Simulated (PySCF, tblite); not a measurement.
# C₄H₇BFN: geometry, infrared bands and NMR shifts

Wanted: the infrared bands and NMR shifts of C₄H₇BFN (`C=C[B@@H-](F)[N+]#CC`), by calculation.

The runs use tblite 0.8.0 and PySCF 2.14.0, with density-fitted response routines of our own; the level of theory stands in each step. All values are computed, except where a source is named. Atoms count from 0, in the outputs and in this text.

## Step 1: The starting structure

14 atoms, charge 0, multiplicity 1; geometry from: force field or distance geometry start.

Bonds of the start (Å): C0–C1 1.34, C1–B2 1.59, B2–F3 1.46, B2–N4 1.48, N4–C5 1.15, C5–C6 1.47, C0–H7 1.09, C0–H8 1.09, C1–H9 1.07, B2–H10 1.19, C6–H11 1.11, C6–H12 1.10, C6–H13 1.11.

## Step 2: Geometry optimisation with GFN2-xTB

The job: settings as JSON, then the geometry in Å.

```
{"job": {"kind": "relax", "xc": "GFN2-xTB", "basis": "xTB"}, "charge": 0, "multiplicity": 1}
C     -2.204100     0.817200     0.589500
C     -1.904600     0.347800    -0.627100
B     -0.908700    -0.886700    -0.793200
F     -0.832600    -1.228700    -2.213600
N      0.435100    -0.526200    -0.289600
C      1.484500    -0.245900     0.090200
C      2.821000     0.111400     0.582400
H     -1.790300     0.388400     1.498400
H     -2.889700     1.656100     0.682100
H     -2.343100     0.797200    -1.495300
H     -1.333300    -1.821700    -0.187500
H      3.298500    -0.792300     1.027300
H      3.432900     0.487100    -0.244500
H      2.733800     0.895800     1.358800
```

Run with:

```bash
OMP_NUM_THREADS=1 python probes_run.py task.json out
```

One launch serves the whole session: the jobs run in the order shown.

**Question.** This job is followed by: GFN2-xTB harmonic vibrations, gas phase; GIAO PBE0/pcSseg-1 NMR shielding, non-relativistic, gas phase. What will the session give for the following? strongest single infrared mode (GFN2-xTB); zero-point energy (GFN2-xTB); 13C shifts against TMS (PBE0/pcSseg-1); 1H shifts against TMS (PBE0/pcSseg-1, means over atoms taken as alike); 11B shifts against BF3·OEt2 (PBE0/pcSseg-1); 19F shifts against CFCl3 (PBE0/pcSseg-1); 15N shifts against NH3 (PBE0/pcSseg-1); surface potential, least and greatest.

As calculated:

| quantity | value |
| --- | --- |
| strongest single infrared mode (GFN2-xTB) | 2445 cm⁻¹, 159 km/mol |
| zero-point energy (GFN2-xTB) | 63.8 kcal/mol |
| 13C shifts against TMS (PBE0/pcSseg-1) | 164.7, 125.1, 122.3, 1.4 ppm |
| 1H shifts against TMS (PBE0/pcSseg-1, means over atoms taken as alike) | 6.89, 5.66, 5.33, 3.53, 2.49 ppm |
| 11B shifts against BF3·OEt2 (PBE0/pcSseg-1) | -9.0 ppm |
| 19F shifts against CFCl3 (PBE0/pcSseg-1) | -231.8 ppm |
| 15N shifts against NH3 (PBE0/pcSseg-1) | 237.6 ppm |
| surface potential, least and greatest | -2.02 V and 2.10 V |

In words: Over 61 steps the energy fell by 0.218 eV; of the close pairs, B2–F3 changed most, 1.463 to 1.397 Å. The lowest mode is slightly imaginary (15i cm⁻¹), a soft motion within the noise of the Hessian, so the minimum is not strictly shown. The strongest single mode, at 2445 cm⁻¹, moves mainly H10. GFN2-xTB is a fitted tight-binding method: band positions and strengths are rough. Its intensities can rank the bands wrongly. C1 (alkene CH) lies farthest downfield among carbon, at 164.7 ppm; as expected for a trigonal carbon in a double bond. H9 (hydrogen on an alkene CH) lies farthest downfield among hydrogen, at 6.89 ppm; attached to an sp2 carbon and in the plane of the double bond. At PBE0/pcSseg-1: The largest span, 469 ppm, is at N4, where the paramagnetic term is -305 ppm. By nearest atom (PBE0/pcSseg-1), the HOMO sits on C0, C1 about 32 % each; H10 14 % and the LUMO on C5 41 %; N4 30 %.

Wall times with 14 atoms in the input: PBE0/pcSseg-1 NMR shielding in PySCF, 40 s, on one thread of Arm Neoverse N1. The hosts were shared, so the times are rough.
